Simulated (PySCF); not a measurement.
# BrGe₂H₆N: NMR shifts at several levels of theory

Aim: compute the NMR shifts of BrGe₂H₆N (`[GeH3][NH][GeH2][Br]`) at several levels, and see how far they spread and what each costs.

Computed with PySCF 2.14.0, with density-fitted response routines of our own, on a single molecule in the gas phase. Atoms are numbered from 0 throughout.

## Step 1: Starting geometry

10 atoms, charge 0, multiplicity 1; geometry from: GFN2-xTB. The atoms were then displaced at random by about 0.01 Å, so the start is not that level's minimum.

Bonds of the start (Å): Ge0–N1 1.80, N1–Ge2 1.79, Ge2–Br3 2.31, Ge0–H4 1.50, Ge0–H5 1.53, Ge0–H6 1.50, N1–H7 1.00, Ge2–H8 1.50, Ge2–H9 1.51.

## Step 2: Geometry optimisation at PBE0-D3(BJ)/def2-SVP

Job settings and geometry (Å):

```
{"job": {"xc": "PBE0", "basis": "def2-SVP", "d3": "d3bj", "grid": 1, "shake": 0.01, "kind": "geom"}, "charge": 0, "multiplicity": 1}
Ge    -1.587930     0.098410     0.359270
N     -0.112850    -0.650160    -0.347400
Ge     1.500000     0.125420    -0.483220
Br     2.564620     0.310030     1.554590
H     -2.744820    -0.762760    -0.070110
H     -1.690230     1.487750    -0.262670
H     -1.523360     0.238200     1.849900
H     -0.090430    -1.649770    -0.335340
H      1.338140     1.533530    -0.967380
H      2.397310    -0.751590    -1.318690
```

The run is started by

```console
> OMP_NUM_THREADS=1 python probes_run.py task.json out
```

One launch serves the whole session: the jobs run in the order shown.

Standard output:

```text
step   0  E = -6784.81431205  max force = 0.016065
step   1  E = -6784.81754741  max force = 0.004422
step   2  E = -6784.81800453  max force = 0.001319
step   3  E = -6784.81799461  max force = 0.001218
step   4  E = -6784.81801881  max force = 0.001250
step   5  E = -6784.81806202  max force = 0.000756
step   6  E = -6784.81808412  max force = 0.000777
step   7  E = -6784.81810356  max force = 0.000585
step   8  E = -6784.81811604  max force = 0.000542
step   9  E = -6784.81811972  max force = 0.000535
step  10  E = -6784.81812119  max force = 0.000559
step  11  E = -6784.81812187  max force = 0.000563
step  12  E = -6784.81812220  max force = 0.000570
step  13  E = -6784.81812235  max force = 0.000571
step  14  E = -6784.81812245  max force = 0.000571
step  15  E = -6784.81812254  max force = 0.000572
step  16  E = -6784.81812264  max force = 0.000574
step  17  E = -6784.81812273  max force = 0.000575
step  18  E = -6784.81812283  max force = 0.000577
step  19  E = -6784.81812293  max force = 0.000576
step  20  E = -6784.81812302  max force = 0.000577
step  21  E = -6784.81812311  max force = 0.000578
step  22  E = -6784.81812321  max force = 0.000578
step  23  E = -6784.81812330  max force = 0.000579
step  24  E = -6784.81812338  max force = 0.000579
step  25  E = -6784.81812347  max force = 0.000581
step  26  E = -6784.81812355  max force = 0.000582
step  27  E = -6784.81812364  max force = 0.000584
step  28  E = -6784.81812373  max force = 0.000583
step  29  E = -6784.81812382  max force = 0.000584
step  30  E = -6784.81812390  max force = 0.000584
step  31  E = -6784.81812398  max force = 0.000584
step  32  E = -6784.81812406  max force = 0.000587
step  33  E = -6784.81812414  max force = 0.000586
step  34  E = -6784.81812423  max force = 0.000587
step  35  E = -6784.81812431  max force = 0.000586
step  36  E = -6784.81812439  max force = 0.000589
step  37  E = -6784.81812446  max force = 0.000589
step  38  E = -6784.81812454  max force = 0.000590
step  39  E = -6784.81812461  max force = 0.000592
step  40  E = -6784.81812468  max force = 0.000591
step  41  E = -6784.81812476  max force = 0.000592
step  42  E = -6784.81812483  max force = 0.000592
step  43  E = -6784.81812490  max force = 0.000594
step  44  E = -6784.81812497  max force = 0.000593
step  45  E = -6784.81812505  max force = 0.000594
optimisation not converged
```

Wall time 5.1 min (1 thread of Intel Xeon 6975P-C, shared host); peak memory 0.64 GiB.

Along the way: (not every step is listed)

| step | energy from step 0 (eV) | largest force component (eV/Å) |
| --- | --- | --- |
| 0 | 0.0000 | 0.8261 |
| 1 | -0.0880 | 0.2274 |
| 2 | -0.1005 | 0.0678 |
| 3 | -0.1002 | 0.0626 |
| 4 | -0.1009 | 0.0643 |
| 5 | -0.1020 | 0.0389 |
| 6 | -0.1026 | 0.0400 |
| 7 | -0.1032 | 0.0301 |
| 8 | -0.1035 | 0.0279 |
| 11 | -0.1037 | 0.0290 |
| 14 | -0.1037 | 0.0294 |
| 17 | -0.1037 | 0.0296 |
| 20 | -0.1037 | 0.0297 |
| 23 | -0.1037 | 0.0298 |
| 26 | -0.1037 | 0.0299 |
| 29 | -0.1037 | 0.0300 |
| 32 | -0.1037 | 0.0302 |
| 35 | -0.1037 | 0.0301 |
| 38 | -0.1037 | 0.0303 |
| 40 | -0.1037 | 0.0304 |
| 41 | -0.1037 | 0.0304 |
| 42 | -0.1038 | 0.0304 |
| 43 | -0.1038 | 0.0305 |
| 44 | -0.1038 | 0.0305 |
| 45 | -0.1038 | 0.0305 |

Close pairs (by a distance rule), those that changed most:

| bond | before (Å) | after (Å) | change (Å) |
| --- | --- | --- | --- |
| Ge0–N1 | 1.799 | 1.846 | +0.048 |
| Ge0–H6 | 1.499 | 1.542 | +0.044 |
| Ge2–H8 | 1.498 | 1.532 | +0.035 |
| Ge0–H4 | 1.505 | 1.539 | +0.034 |
| Ge2–H9 | 1.507 | 1.534 | +0.026 |
| Ge2–Br3 | 2.307 | 2.330 | +0.024 |
| N1–Ge2 | 1.795 | 1.813 | +0.018 |
| N1–H7 | 1.000 | 1.017 | +0.017 |

The end geometry stands in the next job.

The optimisation stopped before it met its thresholds, so this geometry is not quite a stationary point, and what follows inherits that.

| at the end point | value |
| --- | --- |
| point group (found at 0.08 Å tolerance) | C1 |
| rotational constants (GHz, main isotopes) | 2.854, 0.636, 0.538 |
| dipole moment (D) | 2.18 |

## Step 3: NMR shieldings: PBE0/pcSseg-1

Job settings and geometry (Å):

```
{"job": {"kind": "nmr", "xc": "PBE0", "basis": "pcSseg-1", "pop": false}, "charge": 0, "multiplicity": 1}
Ge    -1.233188     0.218708     0.598533
N      0.215999    -0.560925    -0.239027
Ge     1.790899     0.269322    -0.583073
Br     3.011727     0.641213     1.366409
H     -2.477552    -0.606481     0.226766
H     -1.323141     1.648650     0.041969
H     -1.078579     0.260540     2.132553
H      0.290616    -1.567506    -0.114845
H      1.499109     1.658656    -1.159849
H      2.664731    -0.630293    -1.465590
```

With the program's defaults for keys left out, this is: GIAO PBE0/pcSseg-1 NMR shielding, non-relativistic, gas phase.

Standard output:

```text
coarse grid: 42120 points
cycle   1  E = -6784.8444568032  dE = -2.411e+00  |g| = 1.418e+00  |ddm| = 3.175e+00
cycle   2  E = -6784.7503784956  dE =  9.408e-02  |g| = 1.406e+00  |ddm| = 1.297e+00
cycle   3  E = -6784.9477878584  dE = -1.974e-01  |g| = 3.162e-01  |ddm| = 9.580e-01
cycle   4  E = -6784.9647651136  dE = -1.698e-02  |g| = 1.167e-01  |ddm| = 2.911e-01
cycle   5  E = -6784.9672489585  dE = -2.484e-03  |g| = 2.014e-02  |ddm| = 9.813e-02
cycle   6  E = -6784.9673037838  dE = -5.483e-05  |g| = 3.870e-03  |ddm| = 1.596e-02
cycle   7  E = -6784.9673057126  dE = -1.929e-06  |g| = 1.290e-03  |ddm| = 4.653e-03
final grid: 82376 points
cycle   8  E = -6784.9672184459  dE =  1.357e-07  |g| = 1.766e-03  |ddm| = 3.159e-03
cycle   9  E = -6784.9672179925  dE =  4.535e-07  |g| = 2.478e-03  |ddm| = 3.570e-03
cycle  10  E = -6784.9672189216  dE = -9.291e-07  |g| = 2.330e-04  |ddm| = 2.029e-03
cycle  11  E = -6784.9672189321  dE = -1.057e-08  |g| = 4.213e-05  |ddm| = 1.930e-04
cycle  12  E = -6784.9672189325  dE = -3.829e-10  |g| = 6.720e-06  |ddm| = 4.150e-05
converged SCF energy = -6784.9672189325

GIAO shielding tensors (ppm)
atom      isotropic    diamagn.    paramagn.     s11        s22        s33       span
  0 Ge    1464.773    2755.954   -1291.181   1353.631   1401.182   1639.507    285.877
  1 N      239.766     328.619     -88.853    209.013    243.419    266.865     57.852
  2 Ge    1327.568    2754.410   -1426.842   1161.403   1371.967   1449.335    287.931
  3 Br    2572.990    3124.252    -551.263   2226.788   2617.884   2874.297    647.509
  4 H       26.479      27.949      -1.469     19.699     21.714     38.026     18.327
  5 H       26.650      28.658      -2.007     20.166     23.345     36.441     16.276
  6 H       26.225      28.076      -1.851     18.885     22.986     36.804     17.919
  7 H       31.097      33.101      -2.005     21.252     29.090     42.949     21.697
  8 H       25.640      27.452      -1.812     18.666     21.549     36.704     18.039
  9 H       25.413      26.553      -1.140     17.659     21.120     37.459     19.800
```

Wall time 15 s (1 thread of Intel Xeon 6975P-C, shared host); peak memory 1 GiB.

Shifts follow as δ = σ(reference) − σ, with reference shieldings (ppm) from runs at the same level and on the same kind of geometry: ¹H TMS 31.27, ¹⁵N NH3 265.7, ⁷³Ge GeMe4 1330, ⁷⁹Br HBr 2584. The references are single molecules in the gas phase, so shifts against H2O, NH3, PH3, H3PO4 or CFCl3 are not on the usual liquid scales and can be off by tens of ppm. Atoms listed in one row are averaged.

| atoms | environment | σ (ppm) | δ (ppm) |
| --- | --- | --- | --- |
| H8, H9 | hydrogen on a germanium bonded to Br, N | 25.53 | 5.74 |
| H4, H5, H6 | hydrogen on a germanium bonded to N | 26.45 | 4.82 |
| H7 | hydrogen on a nitrogen bonded to 2 Ge | 31.10 | 0.17 |
| Ge2 | germanium bonded to Br, N, 2 H | 1328 | 3 |
| Ge0 | germanium bonded to N, 3 H | 1465 | -134 |
| N1 | nitrogen bonded to 2 Ge, H | 239.8 | 25.9 |
| Br3 | bromine bonded to Ge | 2573 | 11 |

## Step 4: Shielding tensors: mPW1PW91/pcSseg-1

Settings changed since step 3:

```diff
@@ -1,2 +1,2 @@
-{"job": {"kind": "nmr", "xc": "PBE0", "basis": "pcSseg-1", "pop": false}, "charge": 0, "multiplicity": 1}
+{"job": {"kind": "nmr", "xc": "mPW1PW91", "basis": "pcSseg-1", "pop": false}, "charge": 0, "multiplicity": 1}
 Ge    -1.233188     0.218708     0.598533
```

Method: GIAO mPW1PW91/pcSseg-1 NMR shielding, non-relativistic, gas phase.

Standard output:

```text
coarse grid: 42120 points
cycle   1  E = -6786.2533459649  dE = -2.403e+00  |g| = 1.404e+00  |ddm| = 3.167e+00
cycle   2  E = -6786.1553400819  dE =  9.801e-02  |g| = 1.404e+00  |ddm| = 1.302e+00
cycle   3  E = -6786.3559212101  dE = -2.006e-01  |g| = 3.185e-01  |ddm| = 9.643e-01
cycle   4  E = -6786.3733600733  dE = -1.744e-02  |g| = 1.164e-01  |ddm| = 2.913e-01
cycle   5  E = -6786.3758042396  dE = -2.444e-03  |g| = 2.008e-02  |ddm| = 9.697e-02
cycle   6  E = -6786.3758583501  dE = -5.411e-05  |g| = 3.928e-03  |ddm| = 1.587e-02
cycle   7  E = -6786.3758603102  dE = -1.960e-06  |g| = 1.306e-03  |ddm| = 4.676e-03
final grid: 82376 points
cycle   8  E = -6786.3757698990  dE =  1.272e-07  |g| = 1.779e-03  |ddm| = 3.259e-03
cycle   9  E = -6786.3757694554  dE =  4.435e-07  |g| = 2.486e-03  |ddm| = 3.580e-03
cycle  10  E = -6786.3757703794  dE = -9.240e-07  |g| = 2.278e-04  |ddm| = 2.025e-03
cycle  11  E = -6786.3757703894  dE = -1.003e-08  |g| = 4.590e-05  |ddm| = 1.906e-04
cycle  12  E = -6786.3757703899  dE = -4.520e-10  |g| = 6.734e-06  |ddm| = 4.359e-05
converged SCF energy = -6786.3757703899

GIAO shielding tensors (ppm)
atom      isotropic    diamagn.    paramagn.     s11        s22        s33       span
  0 Ge    1457.726    2756.124   -1298.397   1347.662   1395.658   1629.859    282.197
  1 N      238.282     328.884     -90.602    207.818    241.738    265.291     57.473
  2 Ge    1321.009    2754.609   -1433.601   1154.502   1367.022   1441.503    287.001
  3 Br    2568.578    3124.496    -555.918   2221.111   2608.301   2876.323    655.212
  4 H       26.550      28.005      -1.454     19.780     21.788     38.082     18.302
  5 H       26.717      28.726      -2.009     20.233     23.420     36.499     16.267
  6 H       26.295      28.139      -1.844     18.972     23.062     36.851     17.879
  7 H       31.127      33.158      -2.031     21.334     29.153     42.894     21.559
  8 H       25.704      27.515      -1.811     18.738     21.615     36.759     18.021
  9 H       25.480      26.603      -1.123     17.740     21.190     37.511     19.772
```

Run time: 15 s. Hardware: 1 thread of Intel Xeon 6975P-C, shared host; peak memory 1 GiB.

This run: δ Ge2 4, Ge0 -133, N1 25.9, Br3 6, H8 5.73, H4 4.80 ppm (means over like atoms).

## Step 5: Shielding tensors: WP04/pcSseg-1

Settings changed since step 4:

```diff
@@ -1,2 +1,2 @@
-{"job": {"kind": "nmr", "xc": "mPW1PW91", "basis": "pcSseg-1", "pop": false}, "charge": 0, "multiplicity": 1}
+{"job": {"kind": "nmr", "xc": "WP04", "basis": "pcSseg-1", "pop": false}, "charge": 0, "multiplicity": 1}
 Ge    -1.233188     0.218708     0.598533
```

With the program's defaults for keys left out, this is: GIAO WP04/pcSseg-1 NMR shielding, non-relativistic, gas phase.

Standard output:

```text
coarse grid: 42120 points
cycle   1  E = -6822.2708788386  dE = -2.293e+00  |g| = 9.549e-01  |ddm| = 3.079e+00
cycle   2  E = -6821.9186468952  dE =  3.522e-01  |g| = 1.466e+00  |ddm| = 1.805e+00
cycle   3  E = -6822.3749458586  dE = -4.563e-01  |g| = 3.061e-01  |ddm| = 1.463e+00
cycle   4  E = -6822.3942266941  dE = -1.928e-02  |g| = 1.493e-01  |ddm| = 4.090e-01
cycle   5  E = -6822.3981171016  dE = -3.890e-03  |g| = 1.825e-02  |ddm| = 1.514e-01
cycle   6  E = -6822.3981648516  dE = -4.775e-05  |g| = 9.623e-03  |ddm| = 2.183e-02
cycle   7  E = -6822.3981763632  dE = -1.151e-05  |g| = 1.921e-03  |ddm| = 7.908e-03
cycle   8  E = -6822.3981771431  dE = -7.799e-07  |g| = 3.258e-04  |ddm| = 2.423e-03
final grid: 82376 points
cycle   9  E = -6822.3980599224  dE = -1.018e-07  |g| = 3.615e-04  |ddm| = 1.940e-03
cycle  10  E = -6822.3980599168  dE =  5.633e-09  |g| = 4.151e-04  |ddm| = 4.919e-04
cycle  11  E = -6822.3980599352  dE = -1.839e-08  |g| = 7.890e-05  |ddm| = 2.868e-04
cycle  12  E = -6822.3980599364  dE = -1.253e-09  |g| = 1.465e-05  |ddm| = 6.512e-05
cycle  13  E = -6822.3980599365  dE = -2.819e-11  |g| = 3.677e-06  |ddm| = 1.319e-05
converged SCF energy = -6822.3980599365

GIAO shielding tensors (ppm)
atom      isotropic    diamagn.    paramagn.     s11        s22        s33       span
  0 Ge    1419.764    2761.049   -1341.286   1323.513   1370.591   1565.187    241.674
  1 N      217.824     331.764    -113.940    189.298    218.813    245.361     56.063
  2 Ge    1291.291    2759.620   -1468.329   1127.119   1349.426   1397.328    270.209
  3 Br    2487.671    3131.420    -643.749   2111.358   2451.674   2899.980    788.622
  4 H       27.389      28.837      -1.448     20.858     22.725     38.584     17.726
  5 H       27.541      29.727      -2.186     21.222     24.338     37.062     15.840
  6 H       27.101      29.035      -1.934     20.065     23.947     37.290     17.224
  7 H       31.152      33.654      -2.502     22.171     29.549     41.737     19.566
  8 H       26.521      28.451      -1.930     19.727     22.494     37.342     17.615
  9 H       26.317      27.315      -0.998     18.784     22.116     38.051     19.267
```

Wall time 15 s (1 thread of Intel Xeon 6975P-C, shared host); peak memory 1 GiB.

In short: δ Ge2 -15, Ge0 -143, N1 29.1, Br3 -32, H8 5.15, H4 4.22 ppm (means over like atoms).

## Step 6: Nuclear shieldings: B97-2/pcSseg-1

Settings changed since step 5:

```diff
@@ -1,2 +1,2 @@
-{"job": {"kind": "nmr", "xc": "WP04", "basis": "pcSseg-1", "pop": false}, "charge": 0, "multiplicity": 1}
+{"job": {"kind": "nmr", "xc": "B97-2", "basis": "pcSseg-1", "pop": false}, "charge": 0, "multiplicity": 1}
 Ge    -1.233188     0.218708     0.598533
```

With the program's defaults for keys left out, this is: GIAO B97-2/pcSseg-1 NMR shielding, non-relativistic, gas phase.

Standard output:

```text
coarse grid: 42120 points
cycle   1  E = -6787.4998794906  dE = -2.401e+00  |g| = 1.263e+00  |ddm| = 3.138e+00
cycle   2  E = -6787.3903832707  dE =  1.095e-01  |g| = 1.299e+00  |ddm| = 1.278e+00
cycle   3  E = -6787.5824251886  dE = -1.920e-01  |g| = 3.301e-01  |ddm| = 9.856e-01
cycle   4  E = -6787.6020997452  dE = -1.967e-02  |g| = 1.206e-01  |ddm| = 3.125e-01
cycle   5  E = -6787.6046959247  dE = -2.596e-03  |g| = 1.969e-02  |ddm| = 1.033e-01
cycle   6  E = -6787.6047483802  dE = -5.246e-05  |g| = 4.437e-03  |ddm| = 1.627e-02
cycle   7  E = -6787.6047508558  dE = -2.476e-06  |g| = 1.390e-03  |ddm| = 4.943e-03
final grid: 82376 points
cycle   8  E = -6787.6046824028  dE =  1.808e-07  |g| = 1.921e-03  |ddm| = 3.448e-03
cycle   9  E = -6787.6046818107  dE =  5.921e-07  |g| = 2.747e-03  |ddm| = 3.969e-03
cycle  10  E = -6787.6046829680  dE = -1.157e-06  |g| = 2.610e-04  |ddm| = 2.299e-03
cycle  11  E = -6787.6046829809  dE = -1.288e-08  |g| = 5.526e-05  |ddm| = 2.217e-04
cycle  12  E = -6787.6046829815  dE = -6.421e-10  |g| = 6.897e-06  |ddm| = 4.949e-05
converged SCF energy = -6787.6046829815

GIAO shielding tensors (ppm)
atom      isotropic    diamagn.    paramagn.     s11        s22        s33       span
  0 Ge    1457.763    2756.896   -1299.134   1349.839   1396.521   1626.928    277.089
  1 N      236.488     328.884     -92.397    206.945    239.332    263.186     56.241
  2 Ge    1323.270    2755.393   -1432.123   1157.951   1369.468   1442.390    284.439
  3 Br    2557.324    3125.610    -568.285   2206.856   2588.934   2876.183    669.327
  4 H       26.641      28.124      -1.483     19.921     21.914     38.089     18.168
  5 H       26.811      28.862      -2.052     20.379     23.536     36.516     16.138
  6 H       26.374      28.257      -1.883     19.099     23.166     36.856     17.757
  7 H       31.168      33.247      -2.080     21.522     29.239     42.741     21.219
  8 H       25.796      27.651      -1.854     18.864     21.737     36.788     17.924
  9 H       25.572      26.710      -1.138     17.865     21.317     37.534     19.669
```

Wall time 16 s (1 thread of Intel Xeon 6975P-C, shared host); peak memory 1 GiB.

This run: δ Ge2 -2, Ge0 -136, N1 26.4, Br3 5, H8 5.69, H4 4.77 ppm (means over like atoms).

## Step 7: Nuclear shieldings: BHandHLYP/pcSseg-1

Settings changed since step 6:

```diff
@@ -1,2 +1,2 @@
-{"job": {"kind": "nmr", "xc": "B97-2", "basis": "pcSseg-1", "pop": false}, "charge": 0, "multiplicity": 1}
+{"job": {"kind": "nmr", "xc": "BHandHLYP", "basis": "pcSseg-1", "pop": false}, "charge": 0, "multiplicity": 1}
 Ge    -1.233188     0.218708     0.598533
```

Method: GIAO BHandHLYP/pcSseg-1 NMR shielding, non-relativistic, gas phase.

Standard output:

```text
coarse grid: 42120 points
cycle   1  E = -6785.6605021979  dE = -2.482e+00  |g| = 1.168e+00  |ddm| = 3.110e+00
cycle   2  E = -6785.6610661628  dE = -5.640e-04  |g| = 9.568e-01  |ddm| = 9.573e-01
cycle   3  E = -6785.7502504263  dE = -8.918e-02  |g| = 1.608e-01  |ddm| = 5.795e-01
cycle   4  E = -6785.7539083615  dE = -3.658e-03  |g| = 5.371e-02  |ddm| = 1.268e-01
cycle   5  E = -6785.7544488705  dE = -5.405e-04  |g| = 1.038e-02  |ddm| = 4.358e-02
cycle   6  E = -6785.7544655292  dE = -1.666e-05  |g| = 1.778e-03  |ddm| = 7.485e-03
cycle   7  E = -6785.7544659841  dE = -4.549e-07  |g| = 6.594e-04  |ddm| = 2.453e-03
final grid: 82376 points
cycle   8  E = -6785.7544005401  dE = -4.186e-08  |g| = 6.813e-04  |ddm| = 1.374e-03
cycle   9  E = -6785.7544005386  dE =  1.469e-09  |g| = 7.172e-04  |ddm| = 9.941e-04
cycle  10  E = -6785.7544005937  dE = -5.508e-08  |g| = 4.114e-05  |ddm| = 4.779e-04
cycle  11  E = -6785.7544005940  dE = -3.411e-10  |g| = 1.372e-05  |ddm| = 4.124e-05
converged SCF energy = -6785.7544005940

GIAO shielding tensors (ppm)
atom      isotropic    diamagn.    paramagn.     s11        s22        s33       span
  0 Ge    1510.150    2755.130   -1244.980   1407.766   1452.681   1670.005    262.240
  1 N      245.918     328.991     -83.073    216.292    248.505    272.958     56.666
  2 Ge    1378.204    2753.435   -1375.230   1229.174   1415.012   1490.428    261.254
  3 Br    2631.141    3124.752    -493.611   2310.286   2676.496   2906.642    596.356
  4 H       26.846      28.192      -1.346     20.056     22.028     38.454     18.398
  5 H       27.002      28.879      -1.877     20.473     23.659     36.874     16.401
  6 H       26.637      28.327      -1.690     19.331     23.392     37.188     17.858
  7 H       31.476      33.315      -1.839     21.484     29.228     43.715     22.231
  8 H       26.079      27.627      -1.547     19.116     21.923     37.200     18.084
  9 H       25.878      26.748      -0.871     18.152     21.522     37.960     19.808
```

Wall time 15 s (1 thread of Intel Xeon 6975P-C, shared host); peak memory 0.99 GiB.

In short: δ Ge2 -4, Ge0 -136, N1 19.1, Br3 -49, H8 5.46, H4 4.61 ppm (means over like atoms).

## Step 8: NMR shieldings: CAM-B3LYP/pcSseg-1

Settings changed since step 7:

```diff
@@ -1,2 +1,2 @@
-{"job": {"kind": "nmr", "xc": "BHandHLYP", "basis": "pcSseg-1", "pop": false}, "charge": 0, "multiplicity": 1}
+{"job": {"kind": "nmr", "xc": "CAM-B3LYP", "basis": "pcSseg-1", "pop": false}, "charge": 0, "multiplicity": 1}
 Ge    -1.233188     0.218708     0.598533
```

Method: GIAO CAM-B3LYP/pcSseg-1 NMR shielding, non-relativistic, gas phase.

Standard output:

```text
coarse grid: 42120 points
cycle   1  E = -6786.0853794458  dE = -2.435e+00  |g| = 1.447e+00  |ddm| = 3.130e+00
cycle   2  E = -6786.0571385284  dE =  2.824e-02  |g| = 1.305e+00  |ddm| = 1.188e+00
cycle   3  E = -6786.2108232571  dE = -1.537e-01  |g| = 2.094e-01  |ddm| = 7.352e-01
cycle   4  E = -6786.2166900963  dE = -5.867e-03  |g| = 7.440e-02  |ddm| = 1.591e-01
cycle   5  E = -6786.2176858671  dE = -9.958e-04  |g| = 1.294e-02  |ddm| = 5.440e-02
cycle   6  E = -6786.2177091070  dE = -2.324e-05  |g| = 2.144e-03  |ddm| = 8.430e-03
cycle   7  E = -6786.2177098430  dE = -7.360e-07  |g| = 8.034e-04  |ddm| = 3.276e-03
final grid: 82376 points
cycle   8  E = -6786.2175968565  dE = -7.515e-08  |g| = 8.778e-04  |ddm| = 1.679e-03
cycle   9  E = -6786.2175968523  dE =  4.177e-09  |g| = 9.774e-04  |ddm| = 1.255e-03
cycle  10  E = -6786.2175969373  dE = -8.495e-08  |g| = 4.846e-05  |ddm| = 5.881e-04
cycle  11  E = -6786.2175969378  dE = -5.284e-10  |g| = 1.884e-05  |ddm| = 5.677e-05
converged SCF energy = -6786.2175969378

GIAO shielding tensors (ppm)
atom      isotropic    diamagn.    paramagn.     s11        s22        s33       span
  0 Ge    1456.769    2755.176   -1298.407   1343.992   1392.356   1633.960    289.968
  1 N      241.173     327.660     -86.488    210.729    243.531    269.259     58.530
  2 Ge    1313.961    2753.781   -1439.820   1146.452   1358.008   1437.424    290.972
  3 Br    2572.145    3124.462    -552.316   2217.512   2612.575   2886.350    668.838
  4 H       26.593      28.044      -1.451     19.821     21.824     38.136     18.315
  5 H       26.749      28.775      -2.026     20.274     23.424     36.548     16.274
  6 H       26.368      28.204      -1.836     19.057     23.126     36.920     17.864
  7 H       31.258      32.954      -1.697     21.445     29.264     43.065     21.619
  8 H       25.791      27.639      -1.848     18.833     21.700     36.840     18.006
  9 H       25.584      26.715      -1.131     17.852     21.296     37.603     19.751
```

Wall time 22 s (1 thread of Intel Xeon 6975P-C, shared host); peak memory 1 GiB.

In short: δ Ge2 0, Ge0 -142, N1 26.1, Br3 -8, H8 5.64, H4 4.76 ppm (means over like atoms).

(Continued in part 2 of 2.)
